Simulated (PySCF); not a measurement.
**C₅H₄F₂: core binding energies at several levels of theory**

Aim: compute the core binding energies of C₅H₄F₂ (`FC1=CCC=C1F`) at several levels, and see how far they spread and what each costs.

Programs: PySCF 2.14.0, with density-fitted response routines of our own. Each step states its level of theory. These are calculated values for one molecule in the gas phase, unless marked as measured. Atoms are numbered from 0 throughout.

### 1 The molecule as given

11 atoms, charge 0, multiplicity 1; geometry from: GFN2-xTB. The atoms were then displaced at random by about 0.01 Å, so the start is not that level's minimum.

Bonds of the start (Å): F0–C1 1.37, C1–C2 1.35, C2–C3 1.45, C3–C4 1.47, C4–C5 1.34, C5–F6 1.34, C5–C1 1.46, C2–H7 1.07, C3–H8 1.09, C3–H9 1.12, C4–H10 1.07.

### 2 Optimising the geometry at PBE0-D3(BJ)/def2-SVP

What the job is given:

```
{"job": {"xc": "PBE0", "basis": "def2-SVP", "d3": "d3bj", "grid": 1, "shake": 0.01, "kind": "geom"}, "charge": 0, "multiplicity": 1}
F      2.516790    -0.681160     0.263730
C      1.201110    -0.341500     0.128040
C      0.134070    -1.144720     0.312430
C     -1.058890    -0.360840     0.059650
C     -0.597080     0.990070    -0.308170
C      0.740000     0.990470    -0.254450
F      1.574590     2.003860    -0.509140
H      0.186420    -2.169240     0.604610
H     -1.681110    -0.797290    -0.726410
H     -1.740650    -0.336700     0.953070
H     -1.237140     1.821230    -0.539010
```

On the command line:

```
OMP_NUM_THREADS=1 python probes_run.py task.json out
```

One launch serves the whole session: the jobs run in the order shown.

Output:

```text
step   0  E = -391.86657474  max force = 0.034431
step   1  E = -391.86750580  max force = 0.015289
step   2  E = -391.87065638  max force = 0.007407
step   3  E = -391.87113071  max force = 0.004996
step   4  E = -391.87128795  max force = 0.002552
step   5  E = -391.87137329  max force = 0.001011
step   6  E = -391.87138657  max force = 0.000622
step   7  E = -391.87139814  max force = 0.000332
optimisation converged
```

It took 38 s on 1 thread of Arm Neoverse V1, shared host; peak memory 0.52 GiB.

Relaxation path:

```csv
step,energy from step 0 (eV),largest force component (eV/Å)
0,0.0000,1.7705
1,-0.0253,0.7862
2,-0.1111,0.3809
3,-0.1240,0.2569
4,-0.1283,0.1312
5,-0.1306,0.0520
6,-0.1309,0.0320
7,-0.1313,0.0171
```

Close pairs (by a distance rule), those that changed most:

```csv
bond,before (Å),after (Å),change (Å)
C2–C3,1.450,1.498,+0.048
F0–C1,1.366,1.319,-0.046
C3–C4,1.474,1.498,+0.024
C2–H7,1.067,1.088,+0.022
C3–H9,1.124,1.105,-0.019
C5–F6,1.337,1.319,-0.018
C4–H10,1.074,1.088,+0.014
C3–H8,1.093,1.106,+0.012
```

The end geometry stands in the next job.

```csv
at the end point,value
point group (found at 0.08 Å tolerance),C2v
"rotational constants (GHz, main isotopes)","3.737, 3.144, 1.726"
dipole moment (D),2.50
```

### 3 Core holes by ΔSCF: SCAN, X2C

What the job is given:

```
{"job": {"kind": "xps"}, "charge": 0, "multiplicity": 1}
F      2.458718    -0.608072    -0.499354
C      1.195294    -0.340245    -0.230553
C      0.255095    -1.157400     0.272156
C     -1.011224    -0.365945     0.387960
C     -0.668224     1.003586    -0.112267
C      0.627253     0.987176    -0.467718
F      1.354921     1.969889    -0.962777
H      0.377753    -2.202485     0.550460
H     -1.825125    -0.818072    -0.208472
H     -1.377518    -0.337680     1.430556
H     -1.352506     1.848018    -0.170658
```

Level: delta-SCF UKS SCAN, pcX-2 on the ionised atom, pcseg-1 elsewhere, spin-free X2C.

Output:

```text
ground state, core basis on atom 0 (F), 149 functions
  cycle   1  E = -392.58060466  |g| = 6.59e-01
  cycle   2  E = -392.46047290  |g| = 1.03e+00
  cycle   3  E = -392.64985541  |g| = 1.73e-01
  cycle   4  E = -392.65750449  |g| = 5.88e-02
  cycle   5  E = -392.65820086  |g| = 2.84e-02
  cycle   6  E = -392.65837406  |g| = 5.06e-03
  cycle   7  E = -392.65837960  |g| = 1.11e-03
  cycle   8  E = -392.65837936  |g| = 8.45e-04
  cycle   9  E = -392.65837948  |g| = 2.41e-04
  E(ground) = -392.66368520 Eh
hole in F 1s of atom 0
  cycle   1  E = -366.27393189  |g| = 2.58e+00
  cycle   2  E = -364.61459721  |g| = 2.65e+00
  cycle   3  E = -366.39930125  |g| = 1.16e+00
  cycle   4  E = -367.07169383  |g| = 4.46e-01
  cycle   5  E = -367.11885996  |g| = 2.99e-01
  cycle   6  E = -367.16540488  |g| = 7.49e-02
  cycle   7  E = -367.16713344  |g| = 3.70e-02
  cycle   8  E = -367.16778231  |g| = 7.25e-03
  cycle   9  E = -367.16780396  |g| = 4.87e-03
  cycle  10  E = -367.16781820  |g| = 1.25e-03
  cycle  11  E = -367.16782114  |g| = 9.24e-04
  cycle  12  E = -367.16782334  |g| = 8.53e-04
  cycle  13  E = -367.16782607  |g| = 8.41e-04
  cycle  14  E = -367.16783656  |g| = 8.35e-04
  cycle  15  E = -367.16784875  |g| = 8.30e-04
  cycle  16  E = -367.16785712  |g| = 8.08e-04
  cycle  17  E = -367.16785681  |g| = 9.77e-04
  cycle  18  E = -367.16767409  |g| = 9.12e-03
  cycle  19  E = -367.16782350  |g| = 5.00e-03
  cycle  20  E = -367.16781068  |g| = 5.46e-03
  cycle  21  E = -367.16780890  |g| = 5.47e-03
  cycle  22  E = -367.16779620  |g| = 5.45e-03
  cycle  23  E = -367.16784786  |g| = 3.17e-03
  cycle  24  E = -367.16786978  |g| = 1.86e-03
  cycle  25  E = -367.16788063  |g| = 7.73e-04
  cycle  26  E = -367.16788237  |g| = 5.82e-04
  cycle  27  E = -367.16788339  |g| = 3.20e-04
  E(ion) = -367.17837054 Eh   <S^2> = 0.7750   hole on atom = 1.000   binding energy = 693.491 eV
ground state, core basis on atom 1 (C), 149 functions
  cycle   1  E = -392.61994677  |g| = 1.08e-01
  cycle   2  E = -392.61651535  |g| = 1.69e-01
  cycle   3  E = -392.62113695  |g| = 2.42e-02
  cycle   4  E = -392.62114080  |g| = 2.17e-02
  cycle   5  E = -392.62127412  |g| = 2.12e-03
  cycle   6  E = -392.62127730  |g| = 6.56e-04
  cycle   7  E = -392.62127700  |g| = 1.26e-04
  E(ground) = -392.62430788 Eh
hole in C 1s of atom 1
  cycle   1  E = -381.27745093  |g| = 1.51e+00
  cycle   2  E = -377.87373120  |g| = 2.85e+00
  cycle   3  E = -381.20366786  |g| = 1.25e+00
  cycle   4  E = -381.74223225  |g| = 5.28e-01
  cycle   5  E = -381.80703262  |g| = 2.83e-01
  cycle   6  E = -381.83293086  |g| = 1.60e-01
  cycle   7  E = -381.84620176  |g| = 4.15e-02
  cycle   8  E = -381.84695704  |g| = 2.14e-02
  cycle   9  E = -381.84733765  |g| = 9.57e-03
  cycle  10  E = -381.84752849  |g| = 7.86e-03
  cycle  11  E = -381.84773375  |g| = 6.56e-03
  cycle  12  E = -381.84784448  |g| = 5.13e-03
  cycle  13  E = -381.84792513  |g| = 3.34e-03
  cycle  14  E = -381.84799338  |g| = 1.77e-03
  cycle  15  E = -381.84801073  |g| = 9.90e-04
  cycle  16  E = -381.84801303  |g| = 7.23e-04
  cycle  17  E = -381.84801474  |g| = 2.83e-04
  E(ion) = -381.85163771 Eh   <S^2> = 0.8704   hole on atom = 1.000   binding energy = 293.139 eV
ground state, core basis on atom 2 (C), 149 functions
  cycle   1  E = -392.61561643  |g| = 5.92e-02
  cycle   2  E = -392.61536385  |g| = 3.76e-02
  cycle   3  E = -392.61518572  |g| = 4.53e-02
  cycle   4  E = -392.61571231  |g| = 6.00e-03
  cycle   5  E = -392.61572090  |g| = 1.02e-03
  cycle   6  E = -392.61572158  |g| = 3.89e-04
  E(ground) = -392.61946771 Eh
hole in C 1s of atom 2
  cycle   1  E = -381.35649459  |g| = 1.52e+00
  cycle   2  E = -380.28516860  |g| = 2.05e+00
  cycle   3  E = -381.80328152  |g| = 5.26e-01
  cycle   4  E = -381.85656978  |g| = 3.91e-01
  cycle   5  E = -381.93103076  |g| = 1.35e-01
  cycle   6  E = -381.93942030  |g| = 5.09e-02
  cycle   7  E = -381.94048849  |g| = 1.68e-02
  cycle   8  E = -381.94062862  |g| = 8.50e-03
  cycle   9  E = -381.94069927  |g| = 3.92e-03
  cycle  10  E = -381.94074856  |g| = 3.08e-03
  cycle  11  E = -381.94078456  |g| = 2.16e-03
  cycle  12  E = -381.94080291  |g| = 1.43e-03
  cycle  13  E = -381.94080647  |g| = 8.71e-04
  cycle  14  E = -381.94080846  |g| = 2.86e-04
  E(ion) = -381.94477141 Eh   <S^2> = 0.7989   hole on atom = 1.000   binding energy = 290.473 eV
ground state, core basis on atom 3 (C), 149 functions
  cycle   1  E = -392.61338156  |g| = 5.88e-02
  cycle   2  E = -392.61314623  |g| = 3.55e-02
  cycle   3  E = -392.61298828  |g| = 4.25e-02
  cycle   4  E = -392.61346787  |g| = 7.80e-03
  cycle   5  E = -392.61348436  |g| = 5.61e-04
  cycle   6  E = -392.61348269  |g| = 2.54e-04
  E(ground) = -392.61680836 Eh
hole in C 1s of atom 3
  cycle   1  E = -381.33639895  |g| = 1.51e+00
  cycle   2  E = -380.52141757  |g| = 1.91e+00
  cycle   3  E = -381.77295837  |g| = 5.16e-01
  cycle   4  E = -381.81169720  |g| = 4.16e-01
  cycle   5  E = -381.89572340  |g| = 6.11e-02
  cycle   6  E = -381.89724113  |g| = 1.41e-02
  cycle   7  E = -381.89733996  |g| = 6.36e-03
  cycle   8  E = -381.89736262  |g| = 3.07e-03
  cycle   9  E = -381.89736903  |g| = 2.41e-03
  cycle  10  E = -381.89737377  |g| = 1.01e-03
  cycle  11  E = -381.89737570  |g| = 8.50e-04
  cycle  12  E = -381.89737648  |g| = 2.93e-04
  E(ion) = -381.90061244 Eh   <S^2> = 0.7695   hole on atom = 1.000   binding energy = 291.603 eV
```

It took 31 s on 1 thread of Arm Neoverse V1, shared host; peak memory 0.54 GiB.

Binding energies by hole, beside the orbital energy of the ground state; the difference holds orbital relaxation and, for a density functional, its self-interaction error:

```csv
hole,stands for,environment,ΔSCF (eV),−ε (eV),⟨S²⟩
F1s on F0,"F0, F6",vinylic fluorine,693.49,667.6,0.775
C1s on C1,"C1, C5",fully substituted alkene carbon,293.14 (doubtful),276.3,0.870
C1s on C2,"C2, C4",alkene CH,290.47,274.0,0.799
C1s on C3,C3,allylic sp3 CH2,291.60,274.5,0.769
```

Each hole run stands for the others of its class of like atoms.

Doubtful: the ion did not converge, its hole moved, or its ⟨S²⟩ is well above 0.75.

### 4 X-ray photoelectron lines: B3LYP, X2C

The job, as its differences from that of step 3:

```diff
@@ -1,2 +1,2 @@
-{"job": {"kind": "xps"}, "charge": 0, "multiplicity": 1}
+{"job": {"kind": "xps", "xc": "B3LYP"}, "charge": 0, "multiplicity": 1}
 F      2.458718    -0.608072    -0.499354
```

Method: delta-SCF UKS B3LYP, pcX-2 on the ionised atom, pcseg-1 elsewhere, spin-free X2C.

Output:

```text
ground state, core basis on atom 0 (F), 149 functions
  cycle   1  E = -392.73530496  |g| = 6.29e-01
  cycle   2  E = -392.64283693  |g| = 9.53e-01
  cycle   3  E = -392.80216812  |g| = 1.10e-01
  cycle   4  E = -392.80500973  |g| = 4.62e-02
  cycle   5  E = -392.80546934  |g| = 1.53e-02
  cycle   6  E = -392.80551401  |g| = 4.22e-03
  cycle   7  E = -392.80551794  |g| = 3.09e-04
  E(ground) = -392.80603039 Eh
hole in F 1s of atom 0
  cycle   1  E = -366.43135572  |g| = 2.60e+00
  cycle   2  E = -364.87526840  |g| = 2.65e+00
  cycle   3  E = -366.68403968  |g| = 1.09e+00
  cycle   4  E = -367.26667676  |g| = 3.89e-01
  cycle   5  E = -367.30471932  |g| = 2.31e-01
  cycle   6  E = -367.33116615  |g| = 5.43e-02
  cycle   7  E = -367.33221865  |g| = 1.47e-02
  cycle   8  E = -367.33231012  |g| = 4.33e-03
  cycle   9  E = -367.33231977  |g| = 1.13e-03
  cycle  10  E = -367.33232106  |g| = 4.64e-04
  E(ion) = -367.33275750 Eh   <S^2> = 0.7547   hole on atom = 1.000   binding energy = 693.163 eV
ground state, core basis on atom 1 (C), 149 functions
  cycle   1  E = -392.76127367  |g| = 8.23e-02
  cycle   2  E = -392.75993832  |g| = 1.15e-01
  cycle   3  E = -392.76209051  |g| = 1.10e-02
  cycle   4  E = -392.76209809  |g| = 7.89e-03
  cycle   5  E = -392.76211295  |g| = 7.70e-04
  cycle   6  E = -392.76211415  |g| = 1.15e-04
  E(ground) = -392.76232833 Eh
hole in C 1s of atom 1
  cycle   1  E = -381.42419919  |g| = 1.52e+00
  cycle   2  E = -380.45189523  |g| = 2.10e+00
  cycle   3  E = -381.91289046  |g| = 4.18e-01
  cycle   4  E = -381.95728992  |g| = 2.55e-01
  cycle   5  E = -381.98423137  |g| = 6.44e-02
  cycle   6  E = -381.98585494  |g| = 2.22e-02
  cycle   7  E = -381.98610251  |g| = 6.41e-03
  cycle   8  E = -381.98613995  |g| = 3.20e-03
  cycle   9  E = -381.98616416  |g| = 1.77e-03
  cycle  10  E = -381.98617586  |g| = 1.58e-03
  cycle  11  E = -381.98618102  |g| = 5.11e-04
  cycle  12  E = -381.98618178  |g| = 3.48e-04
  E(ion) = -381.98648705 Eh   <S^2> = 0.7765   hole on atom = 1.000   binding energy = 293.226 eV
ground state, core basis on atom 2 (C), 149 functions
  cycle   1  E = -392.75728475  |g| = 4.82e-02
  cycle   2  E = -392.75694015  |g| = 4.58e-02
  cycle   3  E = -392.75731055  |g| = 2.27e-02
  cycle   4  E = -392.75743824  |g| = 4.96e-03
  cycle   5  E = -392.75744279  |g| = 4.94e-04
  E(ground) = -392.75762621 Eh
hole in C 1s of atom 2
  cycle   1  E = -381.50222495  |g| = 1.52e+00
  cycle   2  E = -380.66689721  |g| = 1.95e+00
  cycle   3  E = -381.99991410  |g| = 4.05e-01
  cycle   4  E = -382.03991203  |g| = 2.77e-01
  cycle   5  E = -382.07494697  |g| = 7.54e-02
  cycle   6  E = -382.07742453  |g| = 2.14e-02
  cycle   7  E = -382.07763911  |g| = 6.38e-03
  cycle   8  E = -382.07766100  |g| = 3.21e-03
  cycle   9  E = -382.07766922  |g| = 1.15e-03
  cycle  10  E = -382.07767216  |g| = 8.02e-04
  cycle  11  E = -382.07767376  |g| = 2.97e-04
  E(ion) = -382.07784167 Eh   <S^2> = 0.7679   hole on atom = 1.000   binding energy = 290.612 eV
ground state, core basis on atom 3 (C), 149 functions
  cycle   1  E = -392.75508037  |g| = 4.37e-02
  cycle   2  E = -392.75501377  |g| = 2.39e-02
  cycle   3  E = -392.75504742  |g| = 2.04e-02
  cycle   4  E = -392.75514649  |g| = 5.16e-03
  cycle   5  E = -392.75515313  |g| = 1.75e-04
  E(ground) = -392.75538477 Eh
hole in C 1s of atom 3
  cycle   1  E = -381.48357770  |g| = 1.52e+00
  cycle   2  E = -380.88640917  |g| = 1.79e+00
  cycle   3  E = -381.97647565  |g| = 3.67e-01
  cycle   4  E = -382.00198485  |g| = 2.70e-01
  cycle   5  E = -382.03614858  |g| = 3.51e-02
  cycle   6  E = -382.03669106  |g| = 8.49e-03
  cycle   7  E = -382.03672335  |g| = 2.74e-03
  cycle   8  E = -382.03672696  |g| = 1.64e-03
  cycle   9  E = -382.03672887  |g| = 5.83e-04
  cycle  10  E = -382.03672832  |g| = 1.16e-04
  E(ion) = -382.03684173 Eh   <S^2> = 0.7595   hole on atom = 1.000   binding energy = 291.666 eV
```

Wall time 29 s (1 thread of Arm Neoverse V1, shared host); peak memory 0.57 GiB.

Binding energies by hole, beside the orbital energy of the ground state; the difference holds orbital relaxation and, for a density functional, its self-interaction error:

```csv
hole,stands for,environment,ΔSCF (eV),−ε (eV),⟨S²⟩
F1s on F0,"F0, F6",vinylic fluorine,693.16,673.0,0.755
C1s on C1,"C1, C5",fully substituted alkene carbon,293.23,279.6,0.776
C1s on C2,"C2, C4",alkene CH,290.61,277.4,0.768
C1s on C3,C3,allylic sp3 CH2,291.67,277.8,0.760
```

Each hole run stands for the others of its class of like atoms.

### 5 Core holes by ΔSCF: PBE0, X2C

The job, as its differences from that of step 4:

```diff
@@ -1,2 +1,2 @@
-{"job": {"kind": "xps", "xc": "B3LYP"}, "charge": 0, "multiplicity": 1}
+{"job": {"kind": "xps", "xc": "PBE0"}, "charge": 0, "multiplicity": 1}
 F      2.458718    -0.608072    -0.499354
```

With the program's defaults for keys left out, this is: delta-SCF UKS PBE0, pcX-2 on the ionised atom, pcseg-1 elsewhere, spin-free X2C.

Output:

```text
ground state, core basis on atom 0 (F), 149 functions
  cycle   1  E = -392.31974223  |g| = 5.84e-01
  cycle   2  E = -392.25658904  |g| = 8.32e-01
  cycle   3  E = -392.37868517  |g| = 9.12e-02
  cycle   4  E = -392.38057294  |g| = 4.09e-02
  cycle   5  E = -392.38094209  |g| = 1.20e-02
  cycle   6  E = -392.38096716  |g| = 3.79e-03
  cycle   7  E = -392.38096970  |g| = 2.26e-04
  E(ground) = -392.38150530 Eh
hole in F 1s of atom 0
  cycle   1  E = -366.02411963  |g| = 2.60e+00
  cycle   2  E = -365.46973026  |g| = 2.29e+00
  cycle   3  E = -366.62023365  |g| = 7.78e-01
  cycle   4  E = -366.85363130  |g| = 3.94e-01
  cycle   5  E = -366.91999401  |g| = 1.25e-01
  cycle   6  E = -366.92748774  |g| = 3.20e-02
  cycle   7  E = -366.92794285  |g| = 4.88e-03
  cycle   8  E = -366.92795060  |g| = 3.90e-03
  cycle   9  E = -366.92795741  |g| = 1.06e-03
  cycle  10  E = -366.92795869  |g| = 5.53e-04
  cycle  11  E = -366.92795892  |g| = 2.49e-04
  E(ion) = -366.92839078 Eh   <S^2> = 0.7555   hole on atom = 1.000   binding energy = 692.615 eV
ground state, core basis on atom 1 (C), 149 functions
  cycle   1  E = -392.33727728  |g| = 1.00e-01
  cycle   2  E = -392.33592607  |g| = 1.22e-01
  cycle   3  E = -392.33832595  |g| = 1.57e-02
  cycle   4  E = -392.33835860  |g| = 7.33e-03
  cycle   5  E = -392.33837149  |g| = 6.10e-04
  cycle   6  E = -392.33837136  |g| = 1.94e-04
  E(ground) = -392.33857577 Eh
hole in C 1s of atom 1
  cycle   1  E = -381.02017280  |g| = 1.52e+00
  cycle   2  E = -380.22773244  |g| = 1.96e+00
  cycle   3  E = -381.51287829  |g| = 4.03e-01
  cycle   4  E = -381.55981063  |g| = 2.19e-01
  cycle   5  E = -381.57975646  |g| = 5.44e-02
  cycle   6  E = -381.58096537  |g| = 1.81e-02
  cycle   7  E = -381.58115701  |g| = 6.12e-03
  cycle   8  E = -381.58121607  |g| = 3.91e-03
  cycle   9  E = -381.58126879  |g| = 2.23e-03
  cycle  10  E = -381.58129898  |g| = 1.73e-03
  cycle  11  E = -381.58130592  |g| = 6.56e-04
  cycle  12  E = -381.58130804  |g| = 4.08e-04
  E(ion) = -381.58158630 Eh   <S^2> = 0.7924   hole on atom = 1.000   binding energy = 292.713 eV
ground state, core basis on atom 2 (C), 149 functions
  cycle   1  E = -392.33291547  |g| = 6.41e-02
  cycle   2  E = -392.33257134  |g| = 4.71e-02
  cycle   3  E = -392.33285359  |g| = 3.19e-02
  cycle   4  E = -392.33310862  |g| = 4.02e-03
  cycle   5  E = -392.33311250  |g| = 4.74e-04
  E(ground) = -392.33336050 Eh
hole in C 1s of atom 2
  cycle   1  E = -381.09693114  |g| = 1.52e+00
  cycle   2  E = -380.42958877  |g| = 1.83e+00
  cycle   3  E = -381.60234167  |g| = 3.83e-01
  cycle   4  E = -381.64606923  |g| = 2.31e-01
  cycle   5  E = -381.66972285  |g| = 6.39e-02
  cycle   6  E = -381.67149229  |g| = 1.74e-02
  cycle   7  E = -381.67165218  |g| = 5.30e-03
  cycle   8  E = -381.67167641  |g| = 3.21e-03
  cycle   9  E = -381.67168876  |g| = 1.45e-03
  cycle  10  E = -381.67169594  |g| = 9.14e-04
  cycle  11  E = -381.67169724  |g| = 3.93e-04
  E(ion) = -381.67193022 Eh   <S^2> = 0.7752   hole on atom = 1.000   binding energy = 290.112 eV
ground state, core basis on atom 3 (C), 149 functions
  cycle   1  E = -392.33063073  |g| = 6.03e-02
  cycle   2  E = -392.33054824  |g| = 2.69e-02
  cycle   3  E = -392.33054426  |g| = 2.70e-02
  cycle   4  E = -392.33072588  |g| = 4.54e-03
  cycle   5  E = -392.33073014  |g| = 2.26e-04
  E(ground) = -392.33107622 Eh
hole in C 1s of atom 3
  cycle   1  E = -381.07861819  |g| = 1.52e+00
  cycle   2  E = -380.62581179  |g| = 1.67e+00
  cycle   3  E = -381.57723417  |g| = 3.44e-01
  cycle   4  E = -381.60551577  |g| = 2.28e-01
  cycle   5  E = -381.62996634  |g| = 3.04e-02
  cycle   6  E = -381.63038179  |g| = 7.22e-03
  cycle   7  E = -381.63040658  |g| = 2.73e-03
  cycle   8  E = -381.63041028  |g| = 1.60e-03
  cycle   9  E = -381.63041258  |g| = 6.30e-04
  cycle  10  E = -381.63041248  |g| = 1.25e-04
  E(ion) = -381.63065901 Eh   <S^2> = 0.7625   hole on atom = 1.000   binding energy = 291.173 eV
```

Run time: 29 s. Hardware: 1 thread of Arm Neoverse V1, shared host; peak memory 0.57 GiB.

The holes in one table. −ε is the ground-state orbital energy:

```csv
hole,stands for,environment,ΔSCF (eV),−ε (eV),⟨S²⟩
F1s on F0,"F0, F6",vinylic fluorine,692.61,675.4,0.755
C1s on C1,"C1, C5",fully substituted alkene carbon,292.71,281.0,0.792
C1s on C2,"C2, C4",alkene CH,290.11,278.8,0.775
C1s on C3,C3,allylic sp3 CH2,291.17,279.2,0.763
```

Each hole run stands for the others of its class of like atoms.

[end of part 1 of 3]
